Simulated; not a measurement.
# C5H10O2 (SMILES CC1OCCCO1): a chain of runs

Aim: a single-point energy (singlet C5H10O2, B97/cc-pVDZ), then a single-point energy (doublet H, UB97/cc-pVDZ), then the energy (doublet H, UB97/cc-pVDZ), then a single-point energy (doublet C5H9O2, UB97/cc-pVDZ), then the energy (doublet C5H9O2, UB97/cc-pVDZ) of C5H10O2 and its partners. 

Program for the calculation: unnamed code.

## Step 1: Starting point

C5H10O2: 17 atoms, total charge 0, spin state singlet. SMILES: `CC1OCCCO1`. Geometry: relaxed at PBE0-D4/def2-TZVP. This is one conformer, not always the lowest.

Some bond lengths: C1–C2 1.501 Å, C2–O3 1.401 Å, O3–C4 1.412 Å, C4–C5 1.517 Å, C5–C6 1.517 Å, C2–O7 1.401 Å, C6–O7 1.412 Å, C1–H8 1.090 Å, C1–H9 1.091 Å, C1–H10 1.090 Å, C2–H11 1.108 Å, C4–H12 1.091 Å, C4–H13 1.102 Å, C5–H14 1.093 Å, C5–H15 1.094 Å, C6–H16 1.102 Å. Some angles: C1–C2–O3 108.5°, C1–C2–O7 108.5°, O3–C2–O7 111.9°, C2–O3–C4 111.5°, O3–C4–C5 110.5°, C4–C5–C6 108.4°, C5–C6–O7 110.5°, C2–O7–C6 111.5°, C1–C2–H11 111.5°, O3–C2–H11 108.2°.

## Step 2: The energy at B97/cc-pVDZ (paw set gaussian, start density atoms) (run 1)

Contents of molecule.yaml:

```yaml
crystal:
  periodic: [false, false, false]
  atoms:
    - {symbol: C, position_ang: [2.393160, 0.285520, -0.189430]}
    - {symbol: C, position_ang: [0.965190, -0.175370, -0.171370]}
    - {symbol: O, position_ang: [0.226550, 0.627920, -1.050360]}
    - {symbol: C, position_ang: [-1.131110, 0.240520, -1.090330]}
    - {symbol: C, position_ang: [-1.736880, 0.287950, 0.299350]}
    - {symbol: C, position_ang: [-0.856460, -0.519300, 1.234040]}
    - {symbol: O, position_ang: [0.485650, -0.088880, 1.142420]}
    - {symbol: H, position_ang: [2.992480, -0.332530, 0.479290]}
    - {symbol: H, position_ang: [2.442140, 1.323010, 0.143930]}
    - {symbol: H, position_ang: [2.793960, 0.216700, -1.200870]}
    - {symbol: H, position_ang: [0.873680, -1.228060, -0.504680]}
    - {symbol: H, position_ang: [-1.631230, 0.922860, -1.779220]}
    - {symbol: H, position_ang: [-1.211510, -0.778950, -1.501460]}
    - {symbol: H, position_ang: [-1.780660, 1.324810, 0.643470]}
    - {symbol: H, position_ang: [-2.754650, -0.113110, 0.288510]}
    - {symbol: H, position_ang: [-0.918450, -1.589730, 0.978820]}
    - {symbol: H, position_ang: [-1.151860, -0.403380, 2.277870]}
basis:
  gaussian: {orbitals: cc-pVDZ}
hamiltonian: {xc: {name: B97}}
```

On the command line:

```bash
dft run molecule.yaml --threads 4 --pin off --max-ram 12180MiB --events-out events.jsonl --progress --plain --runs-dir runs
```

Standard output:

```text
Warning: RAYON_NUM_THREADS=4 ignored (pool sized by the plan → 4); use --threads N
Functional definition: B97
  name "B97"
  parameter cx = 0.1943
  parameter cx0 = 0.8094
  parameter cx1 = 0.5073
  parameter cx2 = 0.7481
  parameter css0 = 0.1737
  parameter css1 = 2.3487
  parameter css2 = -2.4868
  parameter cos0 = 0.9454
  parameter cos1 = 0.7471
  parameter cos2 = -4.5961
  exchange = spin_sum(e_x_unif_s*poly(b97_u_x, cx0, cx1, cx2)) + cx*exact_x
  correlation = spin_sum(e_c_pw_same_spin*poly(b97_u_same, css0, css1, css2))
      + integral(e_c_pw_opposite_spin*poly(b97_u_opposite, cos0, cos1, cos2))
1750 factors; their error is unknown
mean field evaluation 1: about -9431.2009 eV, gradient 5.9e1 eV
mean field evaluation 2: about -9428.9709 eV, gradient 6.7e1 eV
mean field evaluation 4: about -9439.2728 eV, gradient 3.1e0 eV
mean field evaluation 8: about -9439.2907 eV, gradient 3.9e-2 eV
mean field evaluation 16: about -9439.2510 eV, gradient 4.9e-5 eV
mean field -9439.25099230 eV, -346.8860758129 hartree, gradient 4.9e-5 eV, S^2 0.000000; 0 other end points of the search recorded, 0 dependent functions left out
reference -9439.25101722 eV, -346.8860767285 hartree; 28, 28 occupied and 120, 120 virtual orbitals, 1750 factors
Total energy: -9439.25101722 eV, -346.8860767285 hartree
```

It took 4.5 s on 4 threads of Arm Neoverse V2, shared host; peak memory 0.4 GiB.

## Step 3: The H atom: a single-point energy at UB97/cc-pVDZ (paw set gaussian, start density atoms) (run 2)

Contents of in.yaml:

```yaml
crystal:
  periodic: [false, false, false]
  atoms:
    - {symbol: H, position_ang: [-1.151860, -0.403380, 2.277870]}
basis:
  gaussian:
    orbitals: cc-pVDZ
magnetization:
  spin_polarized: true
  initial_magnetization: 1
hamiltonian:
  xc: {name: B97}
```

Run the same way, it converges to -0.50193 Eh (log not shown).

## Step 4: H among ghost functions: a single-point energy at UB97/cc-pVDZ (paw set gaussian, start density atoms, with ghost functions) (run 3)

Contents of job.yaml:

```yaml
crystal:
  periodic: [false, false, false]
  atoms:
    - {symbol: H, position_ang: [-1.151860, -0.403380, 2.277870]}
basis:
  gaussian:
    orbitals: cc-pVDZ
    ghost_atoms: [{symbol: C, position_ang: [2.393160, 0.285520, -0.189430]}, {symbol: C, position_ang: [0.965190, -0.175370, -0.171370]}, {symbol: O, position_ang: [0.226550, 0.627920, -1.050360]}, {symbol: C, position_ang: [-1.131110, 0.240520, -1.090330]}, {symbol: C, position_ang: [-1.736880, 0.287950, 0.299350]}, {symbol: C, position_ang: [-0.856460, -0.519300, 1.234040]}, {symbol: O, position_ang: [0.485650, -0.088880, 1.142420]}, {symbol: H, position_ang: [2.992480, -0.332530, 0.479290]}, {symbol: H, position_ang: [2.442140, 1.323010, 0.143930]}, {symbol: H, position_ang: [2.793960, 0.216700, -1.200870]}, {symbol: H, position_ang: [0.873680, -1.228060, -0.504680]}, {symbol: H, position_ang: [-1.631230, 0.922860, -1.779220]}, {symbol: H, position_ang: [-1.211510, -0.778950, -1.501460]}, {symbol: H, position_ang: [-1.780660, 1.324810, 0.643470]}, {symbol: H, position_ang: [-2.754650, -0.113110, 0.288510]}, {symbol: H, position_ang: [-0.918450, -1.589730, 0.978820]}]
magnetization:
  spin_polarized: true
  initial_magnetization: 1
hamiltonian:
  xc: {name: B97}
```

Run the same way, it converges to -0.50215 Eh (log not shown).

## Step 5: C5H9O2: the energy at UB97/cc-pVDZ (paw set gaussian, start density atoms) (run 4)

Contents of in.yaml:

```yaml
crystal:
  periodic: [false, false, false]
  atoms:
    - symbol: C
      position_ang: [2.393160, 0.285520, -0.189430]
    - symbol: C
      position_ang: [0.965190, -0.175370, -0.171370]
    - symbol: O
      position_ang: [0.226550, 0.627920, -1.050360]
    - symbol: C
      position_ang: [-1.131110, 0.240520, -1.090330]
    - symbol: C
      position_ang: [-1.736880, 0.287950, 0.299350]
    - symbol: C
      position_ang: [-0.856460, -0.519300, 1.234040]
    - symbol: O
      position_ang: [0.485650, -0.088880, 1.142420]
    - symbol: H
      position_ang: [2.992480, -0.332530, 0.479290]
    - symbol: H
      position_ang: [2.442140, 1.323010, 0.143930]
    - symbol: H
      position_ang: [2.793960, 0.216700, -1.200870]
    - symbol: H
      position_ang: [0.873680, -1.228060, -0.504680]
    - symbol: H
      position_ang: [-1.631230, 0.922860, -1.779220]
    - symbol: H
      position_ang: [-1.211510, -0.778950, -1.501460]
    - symbol: H
      position_ang: [-1.780660, 1.324810, 0.643470]
    - symbol: H
      position_ang: [-2.754650, -0.113110, 0.288510]
    - symbol: H
      position_ang: [-0.918450, -1.589730, 0.978820]
basis:
  gaussian: {orbitals: cc-pVDZ}
hamiltonian: {xc: {name: B97}}
magnetization: {spin_polarized: true, initial_magnetization: 1}
```

On the command line:

```bash
dft run in.yaml --threads 4 --pin off --max-ram 12180MiB --events-out events.jsonl --progress --plain --runs-dir runs
```

Standard output, cut to the lines that bear on the results:

```text
Warning: RAYON_NUM_THREADS=4 ignored (pool sized by the plan → 4); use --threads N
Functional definition: B97
  name "B97"
[...]
      + integral(e_c_pw_opposite_spin*poly(b97_u_opposite, cos0, cos1, cos2))
1692 factors; their error is unknown
[...]
mean field -9420.90101576 eV, -346.2117266131 hartree, gradient 3.0e-5 eV, S^2 0.753074; 0 other end points of the search recorded, 0 dependent functions left out
reference -9420.90104041 eV, -346.2117275188 hartree; 28, 27 occupied and 115, 116 virtual orbitals, 1692 factors
Total energy: -9420.90104041 eV, -346.2117275188 hartree
```

Run time: 8.4 s. Hardware: 4 threads of Arm Neoverse V2, shared host; peak memory 0.68 GiB.

## Step 6: C5H9O2 among ghost functions: the energy at UB97/cc-pVDZ (paw set gaussian, start density atoms, with ghost functions) (run 5)

Contents of in.yaml:

```yaml
basis:
  gaussian:
    orbitals: cc-pVDZ
    ghost_atoms: [{symbol: H, position_ang: [-1.151860, -0.403380, 2.277870]}]
crystal:
  periodic: [false, false, false]
  atoms:
    - {symbol: C, position_ang: [2.393160, 0.285520, -0.189430]}
    - {symbol: C, position_ang: [0.965190, -0.175370, -0.171370]}
    - {symbol: O, position_ang: [0.226550, 0.627920, -1.050360]}
    - {symbol: C, position_ang: [-1.131110, 0.240520, -1.090330]}
    - {symbol: C, position_ang: [-1.736880, 0.287950, 0.299350]}
    - {symbol: C, position_ang: [-0.856460, -0.519300, 1.234040]}
    - {symbol: O, position_ang: [0.485650, -0.088880, 1.142420]}
    - {symbol: H, position_ang: [2.992480, -0.332530, 0.479290]}
    - {symbol: H, position_ang: [2.442140, 1.323010, 0.143930]}
    - {symbol: H, position_ang: [2.793960, 0.216700, -1.200870]}
    - {symbol: H, position_ang: [0.873680, -1.228060, -0.504680]}
    - {symbol: H, position_ang: [-1.631230, 0.922860, -1.779220]}
    - {symbol: H, position_ang: [-1.211510, -0.778950, -1.501460]}
    - {symbol: H, position_ang: [-1.780660, 1.324810, 0.643470]}
    - {symbol: H, position_ang: [-2.754650, -0.113110, 0.288510]}
    - {symbol: H, position_ang: [-0.918450, -1.589730, 0.978820]}
magnetization:
  spin_polarized: true
  initial_magnetization: 1
hamiltonian:
  xc: {name: B97}
```

On the command line:

```bash
dft run in.yaml --threads 4 --pin off --max-ram 12180MiB --events-out events.jsonl --progress --plain --runs-dir runs
```

Standard output, cut to the lines that bear on the results:

```text
Warning: RAYON_NUM_THREADS=4 ignored (pool sized by the plan → 4); use --threads N
Functional definition: B97
  name "B97"
[...]
      + integral(e_c_pw_opposite_spin*poly(b97_u_opposite, cos0, cos1, cos2))
1733 factors; their error is unknown
[...]
mean field -9420.91624440 eV, -346.2122862554 hartree, gradient 3.0e-5 eV, S^2 0.753229; 0 other end points of the search recorded, 0 dependent functions left out
reference -9420.91626965 eV, -346.2122871832 hartree; 28, 27 occupied and 120, 121 virtual orbitals, 1733 factors
Total energy: -9420.91626965 eV, -346.2122871832 hartree
```

It took 9 s on 4 threads of Arm Neoverse V2, shared host; peak memory 0.71 GiB.

## Step 7: Results

| quantity | value |
| --- | --- |
| run 1, B97/cc-pVDZ: total energy | -346.88608 Eh |
| H atom: total energy | -0.50193 Eh |
| H atom: ⟨S²⟩ | 0.750 |
| H among ghost functions: total energy | -0.50215 Eh |
| H among ghost functions: ⟨S²⟩ | 0.750 |
| C5H9O2: total energy | -346.21173 Eh |
| C5H9O2: ⟨S²⟩ | 0.753 |
| C5H9O2 among ghost functions: total energy | -346.21229 Eh |
| C5H9O2 among ghost functions: ⟨S²⟩ | 0.753 |
| interaction energy of the rigid parts H and C5H9O2 (parts in their own basis; closest atoms 1.09 Å apart) | -4.692 eV |
| interaction energy of the rigid parts H and C5H9O2 (parts in the whole basis, counterpoise; closest atoms 1.09 Å apart) | -4.670 eV |

In words: The interaction energy of the rigid parts H and C5H9O2 (parts in their own basis; closest atoms 1.09 Å apart) is −4.69 eV (−453 kJ/mol): the parts attract. Without counterpoise this holds the superposition error of the basis. The interaction energy of the rigid parts H and C5H9O2 (parts in the whole basis, counterpoise; closest atoms 1.09 Å apart) is −4.67 eV (−108 kcal/mol): the parts attract. The basis-set superposition error is 2.0 kJ/mol.
